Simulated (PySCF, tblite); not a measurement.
# C4H8GeO4: geometry, infrared bands and NMR shifts

Aim: predict the infrared bands and NMR shifts of C4H8GeO4 (`CCOC(=O)O[C](=O)[GeH3]`).

Programs: tblite 0.8.0 and PySCF 2.14.0, with density-fitted response routines of our own. Each step states its level of theory. These are calculated values for one molecule in the gas phase, unless marked as measured. Atoms count from 0, in the outputs and in this text.

### Step 1. Starting geometry

17 atoms, charge 0, multiplicity 1; geometry from: force field or distance geometry start.

Bonds of the start (Å): C0–C1 1.50, C1–O2 1.42, O2–C3 1.38, C3–O4 1.26, C3–O5 1.39, O5–C6 1.41, C6–O7 1.26, C6–Ge8 1.93, C0–H9 1.14, C0–H10 1.11, C0–H11 1.11, C1–H12 1.13, C1–H13 1.11, Ge8–H14 1.55, Ge8–H15 1.58, Ge8–H16 1.53.

### Step 2. Relaxing the molecule with GFN2-xTB

The job: settings as JSON, then the geometry in Å.

```
{"job": {"kind": "relax", "xc": "GFN2-xTB", "basis": "xTB"}, "charge": 0, "multiplicity": 1}
C     -3.020900    -0.192900    -0.532400
C     -2.476300     0.419100     0.720400
O     -1.111400     0.764000     0.502700
C     -0.135100    -0.134000     0.130000
O     -0.393000    -1.364000     0.000000
O      1.144300     0.383600    -0.052100
C      2.196400    -0.481100    -0.420100
O      2.005900    -1.712700    -0.573200
Ge     3.929500     0.328700    -0.650700
H     -4.066900     0.244300    -0.652500
H     -2.421600     0.176600    -1.392000
H     -3.124000    -1.295300    -0.500600
H     -2.614200    -0.235600     1.627300
H     -2.994800     1.373400     0.930700
H      4.690600     0.049600     0.667300
H      3.744200     1.892100    -0.705000
H      4.640300    -0.203600    -1.901500
```

Started as:

```
> OMP_NUM_THREADS=1 python probes_run.py task.json out
```

This one command runs all jobs of the session in turn.

What it wrote:

```text
step      E/eV     max force
  0    -838.22811    4.997
  1    -838.50779    6.580
  2    -838.91810    1.067
  3    -838.98668    0.593
  4    -839.09868    0.769
  5    -839.13491    0.863
  6    -839.18247    0.625
  7    -839.20094    0.726
  8    -839.21743    0.572
  9    -839.23606    0.215
 10    -839.24171    0.224
 11    -839.25080    0.178
 12    -839.25571    0.209
 13    -839.26126    0.201
 14    -839.26631    0.179
 15    -839.27174    0.232
 16    -839.27666    0.229
 17    -839.28179    0.175
 18    -839.28724    0.162
 19    -839.29283    0.187
 20    -839.29841    0.226
 21    -839.30384    0.194
 22    -839.30940    0.195
 23    -839.31643    0.240
 24    -839.32534    0.249
 25    -839.33511    0.240
 26    -839.34492    0.287
 27    -839.35505    0.284
 28    -839.36511    0.248
 29    -839.37344    0.269
 30    -839.37954    0.289
 31    -839.38091    0.446
 32    -839.38679    0.155
 33    -839.38865    0.088
 34    -839.39007    0.072
 35    -839.39062    0.080
 36    -839.39189    0.092
 37    -839.39309    0.090
 38    -839.39424    0.072
 39    -839.39485    0.068
 40    -839.39535    0.068
 41    -839.39588    0.057
 42    -839.39640    0.049
 43    -839.39679    0.053
 44    -839.39709    0.043
 45    -839.39744    0.052
 46    -839.39793    0.057
 47    -839.39856    0.076
 48    -839.39917    0.089
 49    -839.39961    0.070
 50    -839.39994    0.044
 51    -839.40026    0.056
 52    -839.40062    0.062
 53    -839.40105    0.080
 54    -839.40156    0.071
 55    -839.40219    0.070
 56    -839.40290    0.079
 57    -839.40363    0.071
 58    -839.40433    0.077
 59    -839.40499    0.063
 60    -839.40556    0.068
 61    -839.40599    0.058
 62    -839.40632    0.082
 63    -839.40667    0.058
 64    -839.40721    0.046
 65    -839.40749    0.039
 66    -839.40777    0.047
 67    -839.40793    0.038
 68    -839.40813    0.030
 69    -839.40831    0.031
 70    -839.40845    0.025
 71    -839.40852    0.018
 72    -839.40858    0.016
 73    -839.40864    0.019
 74    -839.40870    0.024
 75    -839.40876    0.021
 76    -839.40881    0.017
 77    -839.40887    0.016
 78    -839.40891    0.015
 79    -839.40896    0.016
 80    -839.40901    0.015
 81    -839.40906    0.015
 82    -839.40911    0.016
 83    -839.40915    0.012
 84    -839.40919    0.013
 85    -839.40922    0.013
 86    -839.40929    0.022
 87    -839.40940    0.033
 88    -839.40958    0.039
 89    -839.40986    0.050
 90    -839.41017    0.041
 91    -839.41045    0.044
 92    -839.41068    0.041
 93    -839.41094    0.031
 94    -839.41118    0.036
 95    -839.41141    0.033
 96    -839.41159    0.036
 97    -839.41177    0.033
 98    -839.41191    0.039
 99    -839.41203    0.021
100    -839.41209    0.022
101    -839.41213    0.019
102    -839.41216    0.014
103    -839.41221    0.014
104    -839.41225    0.010
105    -839.41227    0.012
106    -839.41229    0.014
107    -839.41233    0.015
108    -839.41241    0.021
109    -839.41261    0.033
110    -839.41293    0.062
111    -839.41331    0.068
112    -839.41368    0.084
113    -839.41398    0.037
114    -839.41410    0.089
115    -839.41427    0.028
116    -839.41440    0.030
117    -839.41455    0.021
118    -839.41467    0.017
119    -839.41476    0.013
120    -839.41479    0.011
121    -839.41481    0.014
122    -839.41482    0.009
```

Along the way: (not every step is listed)

```
step  energy from step 0 (eV)  largest force (eV/Å)
   0                   0.0000                4.9966
   1                  -0.2797                6.5797
   2                  -0.6900                1.0669
   3                  -0.7586                0.5933
   4                  -0.8706                0.7688
   5                  -0.9068                0.8630
   6                  -0.9544                0.6253
   7                  -0.9728                0.7263
   8                  -0.9893                0.5717
  18                  -1.0591                0.1622
  28                  -1.1370                0.2481
  38                  -1.1661                0.0715
  48                  -1.1711                0.0888
  58                  -1.1762                0.0771
  68                  -1.1800                0.0302
  78                  -1.1808                0.0151
  88                  -1.1815                0.0387
  98                  -1.1838                0.0388
 108                  -1.1843                0.0206
 117                  -1.1864                0.0207
 118                  -1.1866                0.0170
 119                  -1.1866                0.0127
 120                  -1.1867                0.0106
 121                  -1.1867                0.0137
 122                  -1.1867                0.0086
```

Distances of close pairs at the start and the end, largest changes first:

```
   bond  before (Å)  after (Å)  change (Å)
Ge8–H15       1.575      1.490      -0.085
  C3–O4       1.263      1.188      -0.076
  C6–O7       1.256      1.188      -0.068
  O2–C3       1.378      1.319      -0.059
Ge8–H14       1.547      1.491      -0.056
  C0–H9       1.140      1.086      -0.054
 C6–Ge8       1.927      1.977      +0.050
Ge8–H16       1.534      1.491      -0.043
```

The final coordinates are the input of the step that follows.

### Step 3. Harmonic vibrations with GFN2-xTB

The job: settings as JSON, then the geometry in Å.

```
{"job": {"kind": "ir", "xc": "GFN2-xTB", "basis": "xTB"}, "charge": 0, "multiplicity": 1}
C     -3.022733    -0.097522    -0.586413
C     -2.297784     0.492421     0.613428
O     -0.916932     0.745603     0.314736
C     -0.110134    -0.297237     0.347209
O     -0.382179    -1.418336     0.630280
O      1.156168     0.154044     0.046989
C      2.062484    -0.634978    -0.605696
O      1.812657    -1.679240    -1.114020
Ge     3.772654     0.355376    -0.564687
H     -4.076468    -0.215879    -0.351803
H     -2.921890     0.558809    -1.447263
H     -2.605588    -1.071273    -0.831285
H     -2.356372    -0.188377     1.468252
H     -2.702056     1.469195     0.883743
H      4.321938     0.315959     0.821250
H      3.509331     1.779334    -0.916525
H      4.749907    -0.255870    -1.509763
```

What it wrote:

```text
mode    cm-1     km/mol
  1      22.3      0.50
  2      42.6      0.77
  3      51.2      0.34
  4      79.7      0.74
  5      89.5      0.85
  6     122.8      0.95
  7     186.0      1.65
  8     215.0      0.90
  9     282.0     13.32
 10     324.3     24.72
 11     351.2      7.28
 12     369.8     25.18
 13     472.2      4.89
 14     510.4     71.82
 15     594.5     39.65
 16     641.8     20.49
 17     706.4     40.31
 18     722.2    554.67
 19     802.9     25.92
 20     828.0     95.01
 21     835.5      8.60
 22     845.4     59.12
 23     922.9     46.52
 24     938.5     55.45
 25    1005.3    767.76
 26    1061.6     65.85
 27    1098.9      7.24
 28    1140.0    189.98
 29    1176.9    201.26
 30    1255.4     23.90
 31    1318.1      2.07
 32    1400.1     10.14
 33    1436.4      2.72
 34    1476.9      7.47
 35    1486.3      5.62
 36    1787.1    139.26
 37    1852.4    663.21
 38    2020.9     62.15
 39    2104.1    373.49
 40    2113.8    415.21
 41    2950.3     15.00
 42    2989.9     11.48
 43    3048.5     16.76
 44    3052.1     10.25
 45    3058.3     19.35
```

The strongest bands and the atoms that carry them (share of the mass-weighted mode):

```
cm⁻¹  km/mol                                atoms
 722   554.7         H16 30 %, H15 30 %, H14 26 %
1005   767.8                     O5 42 %, C6 34 %
1140   190.0  C3 21 %, C1 19 %, O2 18 %, H12 10 %
1177   201.3            O2 27 %, C3 17 %, C1 13 %
1787   139.3            C6 47 %, O7 33 %, C3 12 %
1852   663.2            C3 52 %, O4 28 %, C6 12 %
2104   373.5                   H14 61 %, H15 28 %
2114   415.2                   H16 57 %, H15 40 %
```

### Step 4. NMR shieldings: PBE0/pcSseg-1

Settings changed since step 3:

```diff
@@ -1,2 +1,2 @@
-{"job": {"kind": "ir", "xc": "GFN2-xTB", "basis": "xTB"}, "charge": 0, "multiplicity": 1}
+{"job": {"kind": "nmr", "xc": "PBE0", "basis": "pcSseg-1"}, "charge": 0, "multiplicity": 1}
 C     -3.022733    -0.097522    -0.586413
```

With the program's defaults for keys left out, this is: GIAO PBE0/pcSseg-1 NMR shielding, non-relativistic, gas phase.

What it wrote:

```text
coarse grid: 68632 points
cycle   1  E = -2533.7968328129  dE =  9.887e-01  |g| = 1.483e+00  |ddm| = 3.791e+00
cycle   2  E = -2532.9416818593  dE =  8.552e-01  |g| = 2.586e+00  |ddm| = 2.167e+00
cycle   3  E = -2534.0501210227  dE = -1.108e+00  |g| = 6.042e-01  |ddm| = 1.744e+00
cycle   4  E = -2534.1118358008  dE = -6.171e-02  |g| = 1.451e-01  |ddm| = 4.126e-01
cycle   5  E = -2534.1150489068  dE = -3.213e-03  |g| = 4.128e-02  |ddm| = 8.189e-02
cycle   6  E = -2534.1152888838  dE = -2.400e-04  |g| = 9.976e-03  |ddm| = 2.271e-02
cycle   7  E = -2534.1153042084  dE = -1.532e-05  |g| = 2.591e-03  |ddm| = 7.331e-03
cycle   8  E = -2534.1153052125  dE = -1.004e-06  |g| = 1.156e-03  |ddm| = 1.883e-03
final grid: 145680 points
cycle   9  E = -2534.1153610206  dE =  4.325e-07  |g| = 2.090e-03  |ddm| = 2.405e-03
cycle  10  E = -2534.1153590368  dE =  1.984e-06  |g| = 3.973e-03  |ddm| = 3.196e-03
cycle  11  E = -2534.1153617544  dE = -2.718e-06  |g| = 3.016e-04  |ddm| = 2.156e-03
cycle  12  E = -2534.1153617697  dE = -1.527e-08  |g| = 4.240e-05  |ddm| = 1.822e-04
cycle  13  E = -2534.1153617700  dE = -2.801e-10  |g| = 1.412e-05  |ddm| = 2.997e-05
converged SCF energy = -2534.1153617700

GIAO shielding tensors (ppm)
atom      isotropic    diamagn.    paramagn.     s11        s22        s33       span
  0 C      170.978     248.728     -77.750    151.069    175.309    186.558     35.489
  1 C      119.774     244.201    -124.426     80.940    111.223    167.160     86.220
  2 O      150.882     403.203    -252.321     23.962    209.655    219.030    195.068
  3 C       32.541     252.382    -219.841    -69.238     51.182    115.678    184.915
  4 O      -13.950     403.152    -417.102   -185.738   -140.770    284.658    470.396
  5 O       23.412     408.202    -384.790   -159.393     81.559    148.070    307.463
  6 C        9.200     247.418    -238.218   -111.113     60.513     78.200    189.313
  7 O     -212.883     403.083    -615.966   -621.306   -274.618    257.276    878.583
  8 Ge    1599.144    2752.866   -1153.722   1503.833   1614.958   1678.640    174.807
  9 H       30.751      26.796       3.955     26.693     27.408     38.150     11.457
 10 H       30.403      30.100       0.303     26.641     28.468     36.101      9.460
 11 H       29.682      30.967      -1.285     24.861     30.229     33.957      9.096
 12 H       26.957      30.261      -3.304     22.926     26.916     31.028      8.102
 13 H       27.598      29.244      -1.647     22.380     27.532     32.881     10.502
 14 H       27.724      27.489       0.235     21.413     23.204     38.555     17.142
 15 H       27.731      28.140      -0.409     20.828     23.764     38.601     17.773
 16 H       27.999      26.650       1.349     21.323     22.871     39.802     18.479
```

Run time: 98 s. Hardware: 1 thread of Arm Neoverse N1, shared host; peak memory 1.1 GiB.

The references, computed at this level on geometries of the same kind, shield at (ppm): 1H TMS 31.72, 13C TMS 186.9, 17O H2O 336.1, 73Ge GeMe4 1331. Their shielding less the atom's gives the shift. The references are single molecules in the gas phase, so shifts against H2O, NH3, PH3, H3PO4 or CFCl3 are not on the usual liquid scales and can be off by tens of ppm. Atoms listed in one row are averaged.

```
        atoms                          environment  σ (ppm)  δ (ppm)
           C6                      carbonyl carbon      9.2    177.7
           C3                     carbonate carbon     32.5    154.4
           C1                  sp3 CH2 bonded to O    119.8     67.2
           C0                        methyl carbon    171.0     15.9
     H12, H13   hydrogen on an sp3 CH2 bonded to O    27.28     4.44
H14, H15, H16  hydrogen on a germanium bonded to C    27.82     3.90
 H9, H10, H11          hydrogen on a methyl carbon    30.28     1.44
           O7                ester carbonyl oxygen   -212.9    549.0
           O4            carbonate carbonyl oxygen    -13.9    350.0
           O5              carbonate alkoxy oxygen     23.4    312.7
           O2              carbonate alkoxy oxygen    150.9    185.2
          Ge8           germanium bonded to C, 3 H     1599     -268
```

The run also stored atomic charges by several schemes (e):

```
atoms  Mulliken    IAO  Hirshfeld  ESP fit
   C0     -0.31  -0.44      -0.12    -0.27
   C1      0.00  -0.06       0.02     0.27
   O2     -0.44  -0.33      -0.10    -0.46
   C3      0.72   0.67       0.27     1.02
   O4     -0.39  -0.45      -0.25    -0.53
   O5     -0.47  -0.35      -0.11    -0.56
   C6      0.21   0.31       0.14     0.61
   O7     -0.33  -0.38      -0.23    -0.45
  Ge8      0.33   0.46       0.31     0.15
```

Mayer bond orders: C0–C1 1.07, C1–O2 0.83, O2–C3 1.15, C3–O4 2.00, C3–O5 0.94, O5–C6 0.92, C6–O7 2.01, C6–Ge8 0.76.

The fields below are evaluated on a grid from the run's orbitals.

Frontier orbitals at PBE0/pcSseg-1, with the share of their density that lies nearest to each atom:

```
orbital  energy (eV)                    lies on
   HOMO        -7.96  O7 48 %; O4 12 %; C6 12 %
   LUMO        -1.03   C6 39 %; O7 24 %; C3 7 %
```

ELF in a plane through or near 8 of the atoms.

Ten even steps from ' ' (0.00) to '@' (1.00):
```
                                                        
                                                        
                                                        
                                    ====                
                              ..  ..@@@@%%              
            ....            --++..::@@@@@@..            
          ::::::..    --..  **%%====@@@@@@              
        ..====--::  ::%%++  **%%##==@@@@++              
        ..::--==::..--%%%%..++==##==::**....::          
      ..--::**##::**--++##==++##++++@@%%++@@@@::        
    ..++%%**--==**@@==%%##++====..--##++%%@@@@++        
    ::%%@@@@==::%%**::==..--==::  --##==%%@@@@++        
    ..%%@@@@**..::++##**    ..    @@@@@@==##%%..        
      ==@@@@::  ::**++%%==        @@@@@@--....          
        --==    ++%%##%%**        %%@@@@::              
                ++%%%%##==        ::**==                
                ::==++--..                              
                                                        
                                                        
                                                        
```
The map spans 14.9 Å across and 8.9 Å up, centred on the molecule. Atoms in the plane (x, y in Å): C1 (2.3, 0.7), O2 (0.9, 0.8), O5 (-1.1, 0.3), C6 (-2.1, -0.7), Ge8 (-3.8, 0.2), H9 (4.0, -0.4), H11 (2.5, -1.4), H13 (2.8, 1.7).

log10 of the density (e/Å³) in the same plane.

Ten even steps from '0' (-4.0) to '9' (1.7):
```
0000000000000000000000000000
0000000000000000000000000000
0000000000000000011100000000
0000112211000011223321000000
0001223322111233344432000000
0001234433233345456643100000
0012345543444456667753100000
0012456654565568767753210000
0123468865677679777654320000
0123569966688677767765431000
0134568867777666567776531000
0134566667866555457776531000
0123555556765444467765420000
0023444457875433456654310000
0012333356875322345543200000
0001122345664311233321100000
0000011234543200012210000000
0000000022321000000000000000
0000000000100000000000000000
0000000000000000000000000000
```
The map spans 14.9 Å across and 8.9 Å up, centred on the molecule. Atoms in the plane (x, y in Å): C1 (2.3, 0.7), O2 (0.9, 0.8), O5 (-1.1, 0.3), C6 (-2.1, -0.7), Ge8 (-3.8, 0.2), H9 (4.0, -0.4), H11 (2.5, -1.4), H13 (2.8, 1.7).

On the surface of density 0.002 e/bohr³ the electrostatic potential runs from -1.78 V near O4 to 1.25 V near Ge8.

### Step 5. Outcome

```
                                                              quantity                           value
                             strongest single infrared mode (GFN2-xTB)           1005 cm⁻¹, 768 km/mol
                                          zero-point energy (GFN2-xTB)                   71.2 kcal/mol
                                13C shifts against TMS (PBE0/pcSseg-1)    177.7, 154.4, 67.2, 15.9 ppm
1H shifts against TMS (PBE0/pcSseg-1, means over atoms taken as alike)            4.44, 3.90, 1.44 ppm
                                17O shifts against H2O (PBE0/pcSseg-1)  549.0, 350.0, 312.7, 185.2 ppm
                             73Ge shifts against GeMe4 (PBE0/pcSseg-1)                        -268 ppm
                                 surface potential, least and greatest              -1.78 V and 1.25 V
```

What this shows: Relaxing lowered the energy by 1.187 eV in 122 steps; the close pair that moved most is Ge8–H15, from 1.575 to 1.490 Å. All 45 modes are real, so the xTB geometry is a minimum. The strongest single mode, at 1005 cm⁻¹, moves mainly O5 and C6. Unscaled tight-binding wavenumbers are off by several per cent, some by more. Its intensities can rank the bands wrongly. The most deshielded hydrogen is H12, H13 (mean) (hydrogen on an sp3 CH2 bonded to O), at 4.44 ppm: its carbon carries O, an electronegative neighbour. At PBE0/pcSseg-1: The largest span, 879 ppm, is at O7, where the paramagnetic term is -616 ppm. At PBE0/pcSseg-1, counted by nearest atom on the grid, the HOMO lies on O7 48 %; O4 12 %, the LUMO on C6 39 %; O7 24 %. Spin-orbit coupling is left out, which matters for shieldings and couplings at and beside the heavy atoms.
